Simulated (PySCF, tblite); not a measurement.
**C₆H₈BGaO: geometry, infrared bands and NMR shifts**

What infrared bands and NMR shifts should C₆H₈BGaO (`[GaH2][O]Bc1ccccc1`) show?

Programs: tblite 0.8.0 and PySCF 2.14.0, with density-fitted response routines of our own. Each step states its level of theory. These are calculated values for one molecule in the gas phase, unless marked as measured. Atoms are numbered from 0 throughout.

### Step 1. The molecule as given

17 atoms, charge 0, multiplicity 1; geometry from: force field or distance geometry start.

Bonds of the start (Å): Ga0–O1 1.88, O1–B2 1.45, B2–C3 1.57, C3–C4 1.37, C4–C5 1.39, C5–C6 1.38, C6–C7 1.40, C7–C8 1.38, C8–C3 1.38, Ga0–H9 1.63, Ga0–H10 1.61, B2–H11 1.18, C4–H12 1.09, C5–H13 1.08, C6–H14 1.10, C7–H15 1.10, C8–H16 1.07.

### Step 2. Optimising the geometry with GFN2-xTB

Job settings and geometry (Å):

```
{"job": {"kind": "relax", "xc": "GFN2-xTB", "basis": "xTB"}, "charge": 0, "multiplicity": 1}
Ga     3.468100    -0.372200    -0.119100
O      2.243600    -1.010700     1.151800
B      1.106200    -1.258200     0.279900
C     -0.188200    -0.367200     0.361900
C     -0.213900     0.856700    -0.247400
C     -1.369000     1.630000    -0.164800
C     -2.441800     1.138800     0.549300
C     -2.378000    -0.109400     1.177100
C     -1.239400    -0.888800     1.085900
H      4.832900    -0.987600     0.526900
H      3.526600    -0.135700    -1.713600
H      1.301100    -1.808200    -0.740500
H      0.653200     1.225000    -0.804600
H     -1.446000     2.605200    -0.631200
H     -3.351700     1.759300     0.624300
H     -3.272800    -0.424900     1.723800
H     -1.238100    -1.840200     1.579900
```

On the command line:

```
OMP_NUM_THREADS=1 python probes_run.py task.json out
```

This one command runs all jobs of the session in turn.

Output:

```text
step      E/eV     max force
  0    -637.07712    3.186
  1    -637.39658    1.670
  2    -637.51360    1.833
  3    -637.59924    1.117
  4    -637.73846    0.954
  5    -637.78128    0.898
  6    -637.89450    0.667
  7    -637.92593    0.634
  8    -637.99829    0.555
  9    -638.01911    0.361
 10    -638.04541    0.409
 11    -638.06356    0.481
 12    -638.08755    0.515
 13    -638.11553    0.469
 14    -638.15161    0.449
 15    -638.19120    0.438
 16    -638.23894    0.553
 17    -638.28534    0.470
 18    -638.31060    0.332
 19    -638.33037    0.396
 20    -638.35502    0.528
 21    -638.37946    0.587
 22    -638.40288    0.604
 23    -638.42878    0.372
 24    -638.45431    0.392
 25    -638.47136    0.367
 26    -638.49949    0.284
 27    -638.51796    0.355
 28    -638.53497    0.366
 29    -638.54610    0.275
 30    -638.55427    0.273
 31    -638.56152    0.216
 32    -638.56775    0.162
 33    -638.57114    0.132
 34    -638.57601    0.125
 35    -638.57966    0.120
 36    -638.58242    0.115
 37    -638.58434    0.099
 38    -638.58602    0.101
 39    -638.58753    0.084
 40    -638.58883    0.116
 41    -638.59009    0.121
 42    -638.59147    0.102
 43    -638.59286    0.094
 44    -638.59403    0.090
 45    -638.59504    0.071
 46    -638.59602    0.093
 47    -638.59748    0.119
 48    -638.59945    0.123
 49    -638.60176    0.127
 50    -638.60418    0.152
 51    -638.60688    0.158
 52    -638.60961    0.129
 53    -638.61170    0.087
 54    -638.61284    0.068
 55    -638.61343    0.061
 56    -638.61409    0.084
 57    -638.61524    0.101
 58    -638.61685    0.099
 59    -638.61858    0.096
 60    -638.62006    0.102
 61    -638.62140    0.088
 62    -638.62290    0.094
 63    -638.62451    0.087
 64    -638.62590    0.085
 65    -638.62703    0.081
 66    -638.62822    0.083
 67    -638.62980    0.093
 68    -638.63175    0.114
 69    -638.63388    0.123
 70    -638.63595    0.153
 71    -638.63777    0.126
 72    -638.63918    0.106
 73    -638.64068    0.092
 74    -638.64251    0.123
 75    -638.64449    0.135
 76    -638.64595    0.090
 77    -638.64703    0.075
 78    -638.64778    0.101
 79    -638.64861    0.111
 80    -638.64944    0.075
 81    -638.65017    0.053
 82    -638.65079    0.057
 83    -638.65147    0.100
 84    -638.65224    0.103
 85    -638.65302    0.068
 86    -638.65365    0.060
 87    -638.65417    0.062
 88    -638.65465    0.066
 89    -638.65504    0.040
 90    -638.65525    0.027
 91    -638.65534    0.021
 92    -638.65541    0.023
 93    -638.65551    0.016
 94    -638.65559    0.018
 95    -638.65563    0.014
 96    -638.65566    0.011
 97    -638.65570    0.013
 98    -638.65574    0.016
 99    -638.65582    0.021
100    -638.65592    0.023
101    -638.65605    0.025
102    -638.65618    0.028
103    -638.65634    0.028
104    -638.65659    0.042
105    -638.65703    0.057
106    -638.65774    0.066
107    -638.65859    0.069
108    -638.65938    0.070
109    -638.66005    0.053
110    -638.66054    0.050
111    -638.66096    0.046
112    -638.66138    0.047
113    -638.66163    0.052
114    -638.66216    0.055
115    -638.66277    0.056
116    -638.66390    0.068
117    -638.66449    0.065
118    -638.66489    0.067
119    -638.66517    0.051
120    -638.66538    0.034
121    -638.66550    0.039
122    -638.66559    0.031
123    -638.66571    0.028
124    -638.66581    0.025
125    -638.66593    0.023
126    -638.66604    0.020
127    -638.66610    0.020
128    -638.66614    0.012
129    -638.66617    0.009
```

The steps of the relaxation: (not every step is listed)

| step | energy from step 0 (eV) | largest force (eV/Å) |
| --- | --- | --- |
| 0 | 0.0000 | 3.1865 |
| 1 | -0.3195 | 1.6700 |
| 2 | -0.4365 | 1.8334 |
| 3 | -0.5221 | 1.1165 |
| 4 | -0.6613 | 0.9542 |
| 5 | -0.7042 | 0.8977 |
| 6 | -0.8174 | 0.6667 |
| 7 | -0.8488 | 0.6337 |
| 8 | -0.9212 | 0.5550 |
| 19 | -1.2532 | 0.3961 |
| 30 | -1.4771 | 0.2730 |
| 41 | -1.5130 | 0.1214 |
| 52 | -1.5325 | 0.1292 |
| 63 | -1.5474 | 0.0871 |
| 74 | -1.5654 | 0.1234 |
| 85 | -1.5759 | 0.0684 |
| 96 | -1.5785 | 0.0112 |
| 107 | -1.5815 | 0.0686 |
| 118 | -1.5878 | 0.0666 |
| 124 | -1.5887 | 0.0254 |
| 125 | -1.5888 | 0.0232 |
| 126 | -1.5889 | 0.0203 |
| 127 | -1.5890 | 0.0198 |
| 128 | -1.5890 | 0.0124 |
| 129 | -1.5890 | 0.0086 |

Close pairs (by a distance rule), those that changed most:

| bond | before (Å) | after (Å) | change (Å) |
| --- | --- | --- | --- |
| Ga0–O1 | 1.877 | 1.724 | -0.153 |
| O1–B2 | 1.454 | 1.336 | -0.118 |
| Ga0–H9 | 1.631 | 1.545 | -0.086 |
| Ga0–H10 | 1.613 | 1.546 | -0.067 |
| C3–C4 | 1.367 | 1.395 | +0.028 |
| C6–H14 | 1.104 | 1.080 | -0.024 |
| C3–C8 | 1.379 | 1.396 | +0.017 |
| C7–H15 | 1.095 | 1.080 | -0.015 |

The next job starts from the end point, and lists it.

### Step 3. Harmonic vibrations with GFN2-xTB

Job settings and geometry (Å):

```
{"job": {"kind": "ir", "xc": "GFN2-xTB", "basis": "xTB"}, "charge": 0, "multiplicity": 1}
Ga     3.484877    -0.176504    -0.570795
O      2.217265    -1.204465    -0.015621
B      1.008375    -1.614859     0.379121
C     -0.188739    -0.590519     0.455568
C      0.000160     0.753427     0.131803
C     -1.031556     1.670000     0.186240
C     -2.296177     1.254045     0.573162
C     -2.513247    -0.073789     0.901134
C     -1.471614    -0.982355     0.842452
H      4.400538     0.426246     0.517565
H      3.651848    -0.041602    -2.101853
H      0.846569    -2.746958     0.668925
H      0.998236     1.085511    -0.174715
H     -0.858174     2.705199    -0.071855
H     -3.108583     1.964882     0.616655
H     -3.498198    -0.399144     1.203374
H     -1.648578    -2.017084     1.098392
```

Output:

```text
mode    cm-1     km/mol
  1      34.0      0.54
  2      45.4      2.74
  3      58.7      0.37
  4     130.4      0.87
  5     201.0      0.60
  6     203.8      3.45
  7     321.3      8.52
  8     359.1      0.00
  9     395.5    180.05
 10     410.1     28.49
 11     422.6     69.41
 12     508.0     27.99
 13     572.7     40.51
 14     593.2     11.65
 15     658.0      1.17
 16     677.7    243.86
 17     712.3     61.98
 18     776.3     15.32
 19     781.9     30.72
 20     871.9      0.89
 21     901.0      1.07
 22     926.5      0.06
 23     932.8      0.01
 24     975.5      1.07
 25    1070.5     18.73
 26    1084.0      0.12
 27    1122.6      1.46
 28    1168.9     38.14
 29    1181.9      0.09
 30    1200.1      9.66
 31    1272.0    242.14
 32    1289.6    393.32
 33    1314.2     24.22
 34    1421.7      8.03
 35    1462.9     14.07
 36    1573.4      6.42
 37    1594.3     12.29
 38    1712.3    584.06
 39    1720.0    232.98
 40    2535.1    197.83
 41    2867.8    233.38
 42    3068.0     10.85
 43    3071.6     12.04
 44    3079.7     86.50
 45    3088.3     59.77
```

Which atoms move in the most intense modes:

| cm⁻¹ | km/mol | atoms |
| --- | --- | --- |
| 396 | 180.1 | H10 47 %, H9 46 % |
| 678 | 243.9 | H10 48 %, H9 48 % |
| 1272 | 242.1 | B2 21 %, H16 19 %, H12 14 %, O1 14 % |
| 1290 | 393.3 | B2 35 %, O1 18 % |
| 1712 | 584.1 | H10 92 % |
| 1720 | 233.0 | H9 93 % |
| 2535 | 197.8 | H11 92 % |
| 2868 | 233.4 | H12 93 % |

### Step 4. Shielding tensors: PBE0/pcSseg-1

The job, as its differences from that of step 3:

```diff
@@ -1,2 +1,2 @@
-{"job": {"kind": "ir", "xc": "GFN2-xTB", "basis": "xTB"}, "charge": 0, "multiplicity": 1}
+{"job": {"kind": "nmr", "xc": "PBE0", "basis": "pcSseg-1"}, "charge": 0, "multiplicity": 1}
 Ga     3.484877    -0.176504    -0.570795
```

With the program's defaults for keys left out, this is: GIAO PBE0/pcSseg-1 NMR shielding, non-relativistic, gas phase.

Output:

```text
coarse grid: 68632 points
cycle   1  E = -2257.3597628466  dE =  8.994e-01  |g| = 1.231e+00  |ddm| = 4.124e+00
cycle   2  E = -2256.8149032598  dE =  5.449e-01  |g| = 2.062e+00  |ddm| = 1.920e+00
cycle   3  E = -2257.5131298297  dE = -6.982e-01  |g| = 4.250e-01  |ddm| = 1.442e+00
cycle   4  E = -2257.5458994550  dE = -3.277e-02  |g| = 9.528e-02  |ddm| = 3.223e-01
cycle   5  E = -2257.5469531885  dE = -1.054e-03  |g| = 1.625e-02  |ddm| = 7.574e-02
cycle   6  E = -2257.5469879076  dE = -3.472e-05  |g| = 9.105e-03  |ddm| = 2.179e-02
cycle   7  E = -2257.5470089162  dE = -2.101e-05  |g| = 2.407e-03  |ddm| = 1.028e-02
cycle   8  E = -2257.5470103813  dE = -1.465e-06  |g| = 7.906e-04  |ddm| = 2.981e-03
final grid: 145936 points
cycle   9  E = -2257.5470043074  dE =  2.369e-07  |g| = 1.245e-03  |ddm| = 2.647e-03
cycle  10  E = -2257.5470034050  dE =  9.025e-07  |g| = 2.161e-03  |ddm| = 3.401e-03
cycle  11  E = -2257.5470047400  dE = -1.335e-06  |g| = 1.793e-04  |ddm| = 2.222e-03
cycle  12  E = -2257.5470047484  dE = -8.332e-09  |g| = 1.089e-05  |ddm| = 1.753e-04
cycle  13  E = -2257.5470047484  dE = -8.185e-12  |g| = 5.783e-06  |ddm| = 1.404e-05
converged SCF energy = -2257.5470047484

GIAO shielding tensors (ppm)
atom      isotropic    diamagn.    paramagn.     s11        s22        s33       span
  0 Ga    1346.115    2638.409   -1292.294   1158.672   1295.594   1584.078    425.406
  1 O       87.423     401.227    -313.805    -17.487     89.219    190.535    208.023
  2 B       58.249     195.550    -137.301     36.718     48.743     89.288     52.570
  3 C       44.144     258.359    -214.215    -47.765    -19.141    199.339    247.104
  4 C       51.566     256.676    -205.110    -63.075     37.729    180.043    243.119
  5 C       54.385     252.936    -198.551    -56.886     43.095    176.944    233.830
  6 C       48.874     254.686    -205.812    -63.546     33.913    176.254    239.800
  7 C       52.990     253.976    -200.986    -59.233     40.699    177.505    236.738
  8 C       41.486     251.628    -210.142    -73.190     24.377    173.271    246.461
  9 H       25.851      27.424      -1.573     19.881     20.732     36.941     17.060
 10 H       25.832      27.749      -1.917     19.853     20.809     36.835     16.983
 11 H       25.680      29.975      -4.295     22.730     27.022     27.287      4.557
 12 H       24.009      35.798     -11.789     19.186     22.636     30.206     11.021
 13 H       23.999      31.622      -7.623     20.194     24.196     27.608      7.414
 14 H       23.907      29.731      -5.824     20.597     24.158     26.964      6.367
 15 H       23.938      29.659      -5.721     20.539     24.301     26.973      6.434
 16 H       23.537      32.094      -8.557     20.383     22.908     27.319      6.935
```

Wall time 32 s (1 thread of Intel Xeon 6975P-C, shared host); peak memory 0.89 GiB.

Shifts follow as δ = σ(reference) − σ, with reference shieldings (ppm) from runs at the same level and on the same kind of geometry: ¹H TMS 31.72, ¹³C TMS 186.9, ¹⁷O H2O 336.1, ¹¹B BF3·OEt2 100.1. The references are single molecules in the gas phase, so shifts against H2O, NH3, PH3, H3PO4 or CFCl3 are not on the usual liquid scales and can be off by tens of ppm. Atoms listed in one row are averaged.

| atoms | environment | σ (ppm) | δ (ppm) |
| --- | --- | --- | --- |
| C3 | substituted aromatic carbon | 44.1 | 142.8 |
| C4, C8 | aromatic CH | 46.5 | 140.4 |
| C6 | aromatic CH | 48.9 | 138.1 |
| C5, C7 | aromatic CH | 53.7 | 133.2 |
| H12, H16 | hydrogen on an aromatic CH | 23.77 | 7.94 |
| H14 | hydrogen on an aromatic CH | 23.91 | 7.81 |
| H13, H15 | hydrogen on an aromatic CH | 23.97 | 7.75 |
| H11 | hydrogen on a boron bonded to C, O | 25.68 | 6.04 |
| H9, H10 | hydrogen on a Ga bonded to O | 25.84 | 5.88 |
| Ga0 | Ga bonded to O, 2 H | 1346 | – |
| O1 | oxygen bonded to B, Ga | 87.4 | 248.7 |
| B2 | boron bonded to C, O, H | 58.2 | 41.8 |

Charges from the same density, by scheme (e):

| atoms | Mulliken | IAO | Hirshfeld | ESP fit |
| --- | --- | --- | --- | --- |
| Ga0 | 0.70 | 0.72 | 0.50 | 0.75 |
| O1 | -0.67 | -0.56 | -0.29 | -0.35 |
| B2 | 0.50 | 0.25 | 0.17 | 0.09 |
| C3 | -0.28 | -0.15 | -0.08 | 0.23 |
| C4, C8 | -0.11 | -0.12 | -0.04 | -0.30 |
| C5, C7 | -0.05 | -0.15 | -0.05 | -0.07 |
| C6 | -0.08 | -0.14 | -0.04 | -0.20 |

Mayer bond orders: Ga0–O1 0.74, O1–B2 1.26, B2–C3 0.91, C3–C4 1.40, C4–C5 1.47, C5–C6 1.42, C6–C7 1.43, C7–C8 1.44, C8–C3 1.43.

Ring of atoms C3, C4, C5, C6, C7, C8: NICS(0) -7.7, NICS(1) -11.4, NICS(1)zz -28.7 ppm (means of both faces).

### Step 5. Outcome

```
                                                               quantity                             value
                              strongest single infrared mode (GFN2-xTB)             1712 cm⁻¹, 584 km/mol
                                           zero-point energy (GFN2-xTB)                     72.0 kcal/mol
¹³C shifts against TMS (PBE0/pcSseg-1, means over atoms taken as alike)    142.8, 140.4, 138.1, 133.2 ppm
 ¹H shifts against TMS (PBE0/pcSseg-1, means over atoms taken as alike)  7.94, 7.81, 7.75, 6.04, 5.88 ppm
                                 ¹⁷O shifts against H2O (PBE0/pcSseg-1)                         248.7 ppm
                            ¹¹B shifts against BF3·OEt2 (PBE0/pcSseg-1)                          41.8 ppm
                                       shieldings of Ga (PBE0/pcSseg-1)                    Ga0 1346.1 ppm
```

**Reading.** Relaxing lowered the energy by 1.589 eV in 129 steps; the close pair that moved most is Ga0–O1, from 1.877 to 1.724 Å. All 45 modes are real, so the xTB geometry is a minimum. The strongest single mode, at 1712 cm⁻¹, moves mainly H10. GFN2-xTB is a fitted tight-binding method: band positions and strengths are rough. Its intensities can rank the bands wrongly. At PBE0/pcSseg-1: The widest tensor belongs to Ga0: span 425 ppm, with a paramagnetic part of -1292 ppm. NICS(1)zz of -29 ppm above the planar ring from C3 marks a diatropic (aromatic) ring current. Spin-orbit coupling is left out, which matters for shieldings and couplings at and beside the heavy atoms.
